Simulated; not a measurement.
# GaO3: a trial structure relaxed

Where does GaO3 go from the start given, ReO3 type (Pm-3m, No. 221)?

Program: an electronic-structure code. Level of theory: DFT PBE, scalar-relativistic, plane waves, PAW. These are calculated values, not measurements.

1 further run of the same task is left out (set aside as unsound or not needed).

### 1 The system as given

The structure is cubic, space group Pm-3m (No. 221). Conventional cell: a = 3.704 Å, b = 3.704 Å, c = 3.704 Å, α = 90.00°, β = 90.00°, γ = 90.00°. Ga (site symmetry m-3m) has 6 O at 1.85 Å as nearest neighbours. Around O (site symmetry 4/mmm) lie 2 Ga at 1.85 Å.

As a file:

```cif
data_structure
_symmetry_space_group_name_H-M 'Pm-3m'
_symmetry_Int_Tables_number 221
_cell_length_a 3.7036
_cell_length_b 3.7036
_cell_length_c 3.7036
_cell_angle_alpha 90.000
_cell_angle_beta 90.000
_cell_angle_gamma 90.000
_cell_volume 50.80
loop_
_atom_site_label
_atom_site_type_symbol
_atom_site_symmetry_multiplicity
_atom_site_Wyckoff_symbol
_atom_site_fract_x
_atom_site_fract_y
_atom_site_fract_z
_atom_site_occupancy
Ga1 Ga 1 a 0.00000 0.00000 0.00000 1
O1 O 3 d 0.50000 0.00000 0.00000 1
```

### 2 A first look at the start

input.yaml reads:

```yaml
crystal:
  lattice:
    - [3.7035538294, 0.0, 0.0]
    - [0.0, 3.7035538294, 0.0]
    - [0.0, 0.0, 3.7035538294]
  atoms:
    - { symbol: Ga, position: [0.0, 0.0, 0.0] }
    - { symbol: O, position: [0.5, 0.0, 0.0] }
    - { symbol: O, position: [0.0, 0.5, 0.0] }
    - { symbol: O, position: [0.0, 0.0, 0.5] }
basis:
  ecutwfc: 420
kpoints:
  mp_grid: { grid: [6, 6, 6] }
hamiltonian:
  xc: pbe
scf:
  occupations: { method: gaussian, width: 0.1 }
  lower_state_search: "off"
output:
  forces: true
  stress: true
  eigenvalues: true
```

The run is started by

```bash
$ dft run input.yaml --threads 1 --pin off --max-ram 2560MiB --backend cpu --events-out ev --progress --plain --runs-dir out
```

The program printed, cut to the lines that bear on the results:

```text
[...]
SCF converged after 7 iterations
Free energy (F): -5477.367852 eV
[...]
E sigma→0 (E₀):  -5477.342244 eV
Entropy (-TS):   -0.051215 eV (-12.804 meV/atom)
Fermi energy:    2.491676 eV
[...]
--- Forces (eV/Å), atoms counted from 1 ---
  atom   1  Ga    -0.00000000     0.00000000     0.00000000
  atom   2  O      0.00000000    -0.00000000     0.00000000
  atom   3  O      0.00000000     0.00000000     0.00000000
  atom   4  O      0.00000000     0.00000000     0.00000000
[...]
--- Stress (GPa, compression-positive) ---
       15.730901       0.000000       0.000000
       -0.000000      15.730901       0.000000
        0.000000       0.000000      15.730901
  P = ⅓ Tr σ = 15.7309 GPa (157.309 kbar)
--- Band table (eV; the first three rows and the last of 20) ---
  k-point 0: bands = ["-15.9741", "-14.2417", "-14.2417", "-9.2066", "-9.2066", "-9.2066", "-7.9458", "-7.9458", "-2.1946", "-2.1946", "-2.1946", "2.1462", "2.1462", "2.1462", "2.3232", "2.3232", "2.3232", "8.8356", "11.4367", "18.6558"]
[...]
```

Run time: 1.6 s. Hardware: 1 thread of Arm Neoverse V1, shared host; peak memory 0.29 GiB.

The probe gives pressure 15.7 GPa, largest force 0.00 eV/Å, gap on this mesh none (metal). Stress or forces are large, so a loose relaxation on a coarse mesh comes first.

(Part 1 of 3 ends here.)
